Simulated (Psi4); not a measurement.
# One shape, several levels: CaF (SMILES [F][Ca])

Aim: a comparison of 3 runs (UHF/def2-SVP, UHF/aug-pcseg-2, USVWN5/cc-pVDZ) of CaF. 

The results are computed with Psi4 1.11.

10 further runs of the same task are left out: 3 that didn't finish, 7 set aside as unsound or not needed.

## (1) The system as given

CaF: 2 atoms, total charge 0, spin state doublet. SMILES: `[F][Ca]`. The shape comes from GFN2-xTB, which is rough for such elements, and wasn't checked as a minimum.

Bond lengths: F1–Ca2 1.853 Å.

## (2) Energy and forces at UHF/def2-SVP (run 1)

Input file run.py:

```python
import psi4

psi4.set_memory('1600 MB')
psi4.set_num_threads(1)
psi4.core.set_output_file('psi4.out', False)

molecule = psi4.geometry("""
0 2
F
Ca 1 1.85295
units angstrom
symmetry c1
""")

psi4.set_options({
    'basis': 'def2-SVP',
    'reference': 'uhf',
    'puream': True,
    'e_convergence': 1e-09,
    'd_convergence': 1e-08,
    'scf_type': 'pk',
    'maxiter': 200,
})

e, wfn = psi4.gradient("hf", return_wfn=True)
psi4.oeprop(wfn, "DIPOLE", "WIBERG_LOWDIN_INDICES", "QUADRUPOLE", title="HF")
print('gradient / Eh bohr^-1')
print(e.np.round(6))
print(f'energy = {wfn.energy():.10f} Eh')
```

On the command line:

```console
python run.py
```

psi4.out:

```text
[...]
  Running in c1 symmetry.
[...]
  Nuclear repulsion =   51.405541391079112
[...]
  Multiplicity = 2
[...]
  Nalpha       = 15
  Nbeta        = 14
[...]
    Number of basis functions: 38
[...]
   @UHF iter   1:  -775.98700995418187   -7.54039e-01   1.25830e-02 DIIS/ADIIS
[...]
   @UHF iter  13:  -776.08803151158520   -1.13687e-12   5.59748e-09 DIIS
[...]
   @S^2 Observed:                7.503200558E-01
[...]
  @UHF Final Energy:  -776.08803151158520
   => Energetics <=
    Nuclear Repulsion Energy =             51.4055413910791117
    One-Electron Energy =               -1170.6563951233129046
    Two-Electron Energy =                 343.1628222206486498
    Total Energy =                       -776.0880315115850863
  UHF NO Occupations:
  HONO-2 :   13  A 1.9999589
  HONO-1 :   14  A 1.9999550
[...]
  -Total Gradient:
     Atom            X                  Y                   Z
    ------   -----------------  -----------------  -----------------
       1       -0.000000000995     0.000000002342     0.059916313564
       2        0.000000000995    -0.000000002342    -0.059916313568
[...]
 Multipole Moments:
 ------------------------------------------------------------------------------------
     Multipole            Electronic (a.u.)      Nuclear  (a.u.)        Total (a.u.)
 ------------------------------------------------------------------------------------
 L = 1.  Multiply by 2.5417464519 to convert [e a0] to [Debye]
 Dipole X            :          0.0000006            0.0000000            0.0000006
 Dipole Y            :         -0.0000014            0.0000000           -0.0000014
 Dipole Z            :          0.0362881            1.2058556            1.2421438
 Magnitude           :                                                    1.2421438
 L = 2.  Multiply by 1.3450342976 to convert [e a0^2] to [Debye ang]
 Quadrupole XX       :        -17.0368073            0.0000000          -17.0368073
 Quadrupole XY       :         -0.0000002            0.0000000           -0.0000002
[...]
```

Standard output:

```text
gradient / Eh bohr^-1
[[-0.        0.        0.059916]
 [ 0.       -0.       -0.059916]]
energy = -776.0880315116 Eh
```

Wall time 1.6 s (1 thread of INTEL XEON PLATINUM 8581C at 2.30GHz (Emerald Rapids), shared host); peak memory 0.2 GiB.

## (3) The charge distribution at UHF/aug-pcseg-2 (Cholesky decomposition) (run 2)

Input file calc.py:

```python
import psi4

psi4.set_memory(1600000000)
psi4.set_num_threads(1)
psi4.core.set_output_file('run.log', False)

mol = psi4.geometry("""
0 2
F      0.000000     0.000000     0.000000
Ca     0.000000     0.000000     1.852950
""")

psi4.set_options({
    'basis': 'aug-pcseg-2',
    'reference': 'uhf',
    'scf_type': 'cd',
})

e, wfn = psi4.energy('hf', return_wfn=True)
psi4.oeprop(wfn, 'MBIS_CHARGES', 'DIPOLE', 'ESP_AT_NUCLEI', 'MAYER_INDICES', title='HF')
print(f'hf energy: {e:.10f} Eh')
```

On the command line:

```console
python calc.py
```

run.log:

```text
[...]
  Running in c2v symmetry.
[...]
  Nuclear repulsion =   51.405541391079090
[...]
  Multiplicity = 2
[...]
  Nalpha       = 15
  Nbeta        = 14
[...]
    Number of basis functions: 88
[...]
   @UHF iter   1:  -776.18400239841014   -7.50460e-01   1.10743e-02 ADIIS/DIIS
[...]
   @UHF iter  10:  -776.29679915000668   -5.10602e-09   4.38224e-07 DIIS
[...]
   @S^2 Observed:                7.502815058E-01
[...]
    Orbital Energies [Eh]
    ---------------------
    Alpha Occupied:
       1A1  -149.278254     2A1   -26.169975     3A1   -16.753044
       4A1   -13.564602     1B2   -13.564187     1B1   -13.564187
       5A1    -2.205569     6A1    -1.494531     2B1    -1.306923
       2B2    -1.306923     7A1    -1.269725     8A1    -0.560199
       3B2    -0.552808     3B1    -0.552807     9A1    -0.203336
    Alpha Virtual:
       4B2     0.008237     4B1     0.008238    10A1     0.024929
      11A1     0.029571    12A1     0.059497     1A2     0.059498
      13A1     0.062298     5B2     0.062651     5B1     0.062654
       6B1     0.093652     6B2     0.093653    14A1     0.110105
[...]
  @UHF Final Energy:  -776.29679915000668
   => Energetics <=
    Nuclear Repulsion Energy =             51.4055413910790904
    One-Electron Energy =               -1170.9382100997931957
    Two-Electron Energy =                 343.2358695587073498
    Total Energy =                       -776.2967991500066773
  UHF NO Occupations:
  HONO-2 :    3 B1 1.9999650
  HONO-1 :    8 A1 1.9999574
[...]
 Multipole Moments:
 ------------------------------------------------------------------------------------
     Multipole            Electronic (a.u.)      Nuclear  (a.u.)        Total (a.u.)
 ------------------------------------------------------------------------------------
 L = 1.  Multiply by 2.5417464519 to convert [e a0] to [Debye]
 Dipole X            :          0.0000000            0.0000000            0.0000000
 Dipole Y            :          0.0000000            0.0000000            0.0000000
 Dipole Z            :         -0.3994932            1.2058556            0.8063625
 Magnitude           :                                                    0.8063625
[...]
```

Standard output:

```text
hf energy: -776.2967991500 Eh
```

It took 4.8 s on 1 thread of INTEL XEON PLATINUM 8581C at 2.30GHz (Emerald Rapids), shared host; peak memory 0.32 GiB.

Atomic charges (e):

```csv
atom,MBIS
F1,-0.632
Ca2,+0.632
```

## (4) Energy and forces at USVWN5/cc-pVDZ (run 3)

Input file input.in:

```
memory 1600 mb

molecule geom {
  0 2
  F      0.000000     0.000000     0.000000
  Ca     0.000000     0.000000     1.852950
  units angstrom
  symmetry c1
  no_reorient
  no_com
}

set basis cc-pVDZ
set reference uks
set puream true
set e_convergence 1e-09
set d_convergence 1e-08
set scf_type pk
set dft_radial_points 99
set dft_spherical_points 590
set maxiter 200

energy_value, wavefunction = gradient("scf", dft_functional={"name": "SVWN5", "x_functionals": {"LDA_X": {}}, "c_functionals": {"LDA_C_VWN": {}}}, return_wfn=True)
oeprop(wavefunction, "DIPOLE", "WIBERG_LOWDIN_INDICES", "QUADRUPOLE")
```

On the command line:

```console
psi4 -n 1 input.in input.out
```

input.out:

```text
[...]
  Running in c1 symmetry.
[...]
  Nuclear repulsion =   51.405541391079090
[...]
  Multiplicity = 2
[...]
  Nalpha       = 15
  Nbeta        = 14
[...]
    Number of basis functions: 41
[...]
   @UKS iter   1:  -774.88762492588955   -3.41828e-01   1.42624e-02 ADIIS/DIIS
[...]
   @UKS iter  12:  -775.02075401361856   -3.41061e-13   2.71628e-09 DIIS
[...]
   @S^2 Observed:                7.503680568E-01
[...]
  @UKS Final Energy:  -775.02075401361856
   => Energetics <=
    Nuclear Repulsion Energy =             51.4055413910790904
    One-Electron Energy =               -1170.9996428257591106
    Two-Electron Energy =                 388.7592491940603736
    DFT Exchange-Correlation Energy =     -44.1859017729990171
    Empirical Dispersion Energy =           0.0000000000000000
    VV10 Nonlocal Energy =                  0.0000000000000000
    Total Energy =                       -775.0207540136185571
[...]
  -Total Gradient:
     Atom            X                  Y                   Z
    ------   -----------------  -----------------  -----------------
       1       -0.000000000000     0.000000000000     0.024945555269
       2       -0.000000000001    -0.000000000000    -0.024936152232
[...]
 Multipole Moments:
 ------------------------------------------------------------------------------------
     Multipole            Electronic (a.u.)      Nuclear  (a.u.)        Total (a.u.)
 ------------------------------------------------------------------------------------
 L = 1.  Multiply by 2.5417464519 to convert [e a0] to [Debye]
 Dipole X            :          0.0000000            0.0000000            0.0000000
 Dipole Y            :         -0.0000000            0.0000000           -0.0000000
 Dipole Z            :        -69.0559166           70.0313605            0.9754439
 Magnitude           :                                                    0.9754439
 L = 2.  Multiply by 1.3450342976 to convert [e a0^2] to [Debye ang]
 Quadrupole XX       :        -17.4304698            0.0000000          -17.4304698
 Quadrupole XY       :         -0.0000000            0.0000000           -0.0000000
[...]
```

Wall time 11 s (1 thread of INTEL XEON PLATINUM 8581C at 2.30GHz (Emerald Rapids), shared host); peak memory 0.44 GiB.

## (5) All runs side by side

```
run                                     level        task  integrals  energy (Eh)  dipole moment (D)  HOMO energy (eV)  LUMO energy (eV)  wall time
  1                              UHF/def2-SVP    gradient         pk  -776.088032               3.16             -5.48              0.21      1.6 s
  2  UHF/aug-pcseg-2 (Cholesky decomposition)  properties         cd  -776.296799               2.05             -5.53              0.01      4.8 s
  3                            USVWN5/cc-pVDZ    gradient         pk  -775.020754               2.48             -3.54             -2.78       11 s
```

## (6) Summary of results

```
                                 quantity          value
                      run 3: total energy  -775.02075 Eh
                     run 3: dipole moment         2.48 D
run 3: HOMO energy (highest over α and β)       -3.54 eV
 run 3: LUMO energy (lowest over α and β)       -2.78 eV
                              run 3: ⟨S²⟩          0.750
          run 3: largest force on an atom     1.283 eV/Å
```

The dipole moment (its size) runs from 2.05 D (UHF/aug-pcseg-2) to 3.16 D (UHF/def2-SVP). All runs together took 17 s, the longest 11 s.
